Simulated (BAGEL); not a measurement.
# quartet CH3OZn: levels of theory compared

Wanted: a comparison of 3 runs (UHF/3-21G, UHF/6-31G*, UHF/def2-SVPD) of quartet CH3OZn. 

The calculation is run with BAGEL 1.2.2.

6 further runs of the same task are left out: 5 that didn't finish, 1 set aside as unsound or not needed.

## (1) Starting point

CH3OZn: 6 atoms, total charge 0, spin state quartet. SMILES of the parent species: `C[O][Zn]`. Geometry: relaxed at PBE0-D4/def2-TZVP. That shape belongs to the parent species and isn't relaxed for this state.

Bond lengths: C1–O2 1.397 Å, O2–Zn3 1.829 Å, C1–H4 1.099 Å, C1–H5 1.099 Å, C1–H6 1.097 Å. Angles: C1–O2–Zn3 125.4°, O2–C1–H4 113.1°, O2–C1–H5 113.1°, O2–C1–H6 108.4°, H4–C1–H5 107.7°, H4–C1–H6 107.1°, H5–C1–H6 107.1°.

## (2) A single-point energy at UHF/3-21G (density fitting with qzvpp-jkfit) (run 1)

Input file calc.json:

```json
{ "bagel": [

{
  "title": "molecule",
  "basis": "3-21g",
  "df_basis": "qzvpp-jkfit",
  "angstrom": true,
  "geometry": [
    { "atom": "C", "xyz": [    0.394500,   -0.135200,    0.283000 ] },
    { "atom": "O", "xyz": [   -0.790500,    0.565500,    0.043700 ] },
    { "atom": "Zn", "xyz": [   -1.774400,    0.487500,   -1.495600 ] },
    { "atom": "H", "xyz": [    0.266400,   -1.226200,    0.243300 ] },
    { "atom": "H", "xyz": [    1.201600,    0.132000,   -0.413700 ] },
    { "atom": "H", "xyz": [    0.744500,    0.112300,    1.293100 ] }
  ]
},
{ "title": "uhf", "nopen": 3 },
{ "title": "print", "file": "orbitals.molden", "orbitals": true }

]}
```

Run with:

```sh
BAGEL_NUM_THREADS=1 BAGEL calc.json > calc.out
```

Standard output:

```text
* using 1 threads per process

  ===============================================================
  ===============================================================

  *** Geometry ***

  { "atom" : "C", "xyz" : [      0.745497,     -0.255491,      0.534792 ] },
  { "atom" : "O", "xyz" : [     -1.493829,      1.068640,      0.082581 ] },
  { "atom" : "Zn", "xyz" : [     -3.353130,      0.921241,     -2.826274 ] },
  { "atom" : "H", "xyz" : [      0.503423,     -2.317182,      0.459770 ] },
  { "atom" : "H", "xyz" : [      2.270695,      0.249444,     -0.781780 ] },
  { "atom" : "H", "xyz" : [      1.406901,      0.212216,      2.443605 ] },

  Number of auxiliary basis functions:      470

  Since a DF basis is specified, we compute 2- and 3-index integrals:
    o Being stored without compression. Storage requirement is 0.010 GB

  Number of basis functions:       51
  Number of electrons      :       47

    * METHOD: MOLECULE                             0.16

  *** Open-shell HF ***

  === Nuclear Repulsion ===
   150.6647637206

      * DIIS with orbital gradients will be used.

  === UHF iteration (3-21g) ===
      0      -1882.52452671          0.03337351           0.07
      1      -1882.61488156          0.02457342           0.06
      2      -1882.65197007          0.01442318           0.07
[... 49 lines of this table left out ...]
     52      -1882.67311341          0.00000001           0.07
    * SCF iteration converged.

    * S^2 (UHF) is 3.7572

    * Permanent dipole moment:
           (   -1.698605,     0.500396,    -1.364789) a.u.

    * METHOD: UHF                                  3.63

    * METHOD: PRINT                                0.01

  ===============================================================
```

Run time: 3.9 s. Hardware: 1 thread of Arm Neoverse V1, shared host.

## (3) A single-point energy at UHF/6-31G(d) (density fitting with qzvpp-jkfit, spherical functions) (run 2)

Edit calc.json of step 2 so:

```diff
@@ -4,3 +4,3 @@
   "title": "molecule",
-  "basis": "3-21g",
+  "basis": "6-31gs.json",
   "df_basis": "qzvpp-jkfit",
@@ -16,4 +16,11 @@
 },
-{ "title": "uhf", "nopen": 3 },
-{ "title": "print", "file": "orbitals.molden", "orbitals": true }
+{
+  "title": "uhf",
+  "nopen": 3
+},
+{
+  "title": "print",
+  "file": "orbitals.molden",
+  "orbitals": true
+}
```

The basis set 6-31G* is read from a file made from the Basis Set Exchange's data (not shown).

Run with:

```sh
BAGEL_NUM_THREADS=1 BAGEL calc.json > calc.out
```

Standard output:

```text
* using 1 threads per process

  ===============================================================
  ===============================================================

  *** Geometry ***

  { "atom" : "C", "xyz" : [      0.745497,     -0.255491,      0.534792 ] },
  { "atom" : "O", "xyz" : [     -1.493829,      1.068640,      0.082581 ] },
  { "atom" : "Zn", "xyz" : [     -3.353130,      0.921241,     -2.826274 ] },
  { "atom" : "H", "xyz" : [      0.503423,     -2.317182,      0.459770 ] },
  { "atom" : "H", "xyz" : [      2.270695,      0.249444,     -0.781780 ] },
  { "atom" : "H", "xyz" : [      1.406901,      0.212216,      2.443605 ] },

  Number of auxiliary basis functions:      470

  Since a DF basis is specified, we compute 2- and 3-index integrals:
    o Being stored without compression. Storage requirement is 0.017 GB

  Number of basis functions:       68
  Number of electrons      :       47

    * METHOD: MOLECULE                             0.23

  *** Open-shell HF ***

  === Nuclear Repulsion ===
   150.6647637206

      * DIIS with orbital gradients will be used.

  === UHF iteration (6-31gs.json) ===
      0      -1891.57702227          0.03326227           0.10
      1      -1891.68772422          0.02747829           0.09
      2      -1891.74585175          0.01825496           0.09
[... 63 lines of this table left out ...]
     66      -1891.79534659          0.00000001           0.09
    * SCF iteration converged.

    * S^2 (UHF) is 3.7595

    * Permanent dipole moment:
           (   -1.607664,     0.475117,    -1.288962) a.u.

    * METHOD: UHF                                  6.30

    * METHOD: PRINT                                0.01

  ===============================================================
```

Run time: 6.9 s. Hardware: 1 thread of Arm Neoverse V1, shared host; peak memory 0.097 GiB.

## (4) A single-point energy at UHF/def2-SVPD (density fitting with qzvpp-jkfit) (run 3)

Input file hf.json:

```json
{ "bagel": [

{
  "title": "molecule",
  "basis": "def2-svpd.json",
  "df_basis": "qzvpp-jkfit",
  "angstrom": "true",
  "geometry": [
    { "atom": "C", "xyz": [       0.394500,      -0.135200,       0.283000 ] },
    { "atom": "O", "xyz": [      -0.790500,       0.565500,       0.043700 ] },
    { "atom": "Zn", "xyz": [      -1.774400,       0.487500,      -1.495600 ] },
    { "atom": "H", "xyz": [       0.266400,      -1.226200,       0.243300 ] },
    { "atom": "H", "xyz": [       1.201600,       0.132000,      -0.413700 ] },
    { "atom": "H", "xyz": [       0.744500,       0.112300,       1.293100 ] }
  ]
},

{
  "title": "uhf",
  "nopen": 3
},

{
  "title": "print",
  "file": "orbitals.molden",
  "orbitals": "true"
}

]}
```

The basis set def2-SVPD is read from a file made from the Basis Set Exchange's data (not shown).

Run with:

```sh
BAGEL_NUM_THREADS=1 BAGEL hf.json > hf.out
```

Standard output:

```text
* using 1 threads per process

  ===============================================================
  ===============================================================

  *** Geometry ***

  { "atom" : "C", "xyz" : [      0.745497,     -0.255491,      0.534792 ] },
  { "atom" : "O", "xyz" : [     -1.493829,      1.068640,      0.082581 ] },
  { "atom" : "Zn", "xyz" : [     -3.353130,      0.921241,     -2.826274 ] },
  { "atom" : "H", "xyz" : [      0.503423,     -2.317182,      0.459770 ] },
  { "atom" : "H", "xyz" : [      2.270695,      0.249444,     -0.781780 ] },
  { "atom" : "H", "xyz" : [      1.406901,      0.212216,      2.443605 ] },

  Number of auxiliary basis functions:      470

  Since a DF basis is specified, we compute 2- and 3-index integrals:
    o Being stored without compression. Storage requirement is 0.038 GB

  Number of basis functions:      101
  Number of electrons      :       47

    * METHOD: MOLECULE                             0.24

  *** Open-shell HF ***

  === Nuclear Repulsion ===
   150.6647637206

      * DIIS with orbital gradients will be used.

  === UHF iteration (def2-svpd.json) ===
      0      -1891.48071834          0.02779725           0.16
      1      -1891.62506954          0.02716066           0.15
      2      -1891.70131728          0.01787797           0.15
[... 66 lines of this table left out ...]
     69      -1891.79128156          0.00000001           0.15
    * SCF iteration converged.

    * S^2 (UHF) is 3.7611

    * Permanent dipole moment:
           (   -1.597805,     0.427970,    -1.371185) a.u.

    * METHOD: UHF                                 11.33

    * METHOD: PRINT                                0.03

  ===============================================================
```

It took 12 s on 1 thread of Arm Neoverse V1, shared host; peak memory 0.13 GiB.

## (5) The series

```
run                                                               level   energy (Eh)  dipole moment (D)   ⟨S²⟩  wall time
  1                        UHF/3-21G (density fitting with qzvpp-jkfit)  -1882.673113               5.68  3.757      3.9 s
  2  UHF/6-31G* (density fitting with qzvpp-jkfit, spherical functions)  -1891.795347               5.37  3.760      6.9 s
  3                    UHF/def2-SVPD (density fitting with qzvpp-jkfit)  -1891.791282               5.46  3.761       12 s
```

## (6) Outcome

| quantity | value |
| --- | --- |
| run 3: total energy | -1891.79128 Eh |
| run 3: dipole moment | 5.46 D |
| run 3: ⟨S²⟩ | 3.761 |

In words: The dipole moment (its size) runs from 5.37 D (UHF/6-31G*) to 5.68 D (UHF/3-21G). All runs together took 23 s, the longest 12 s.
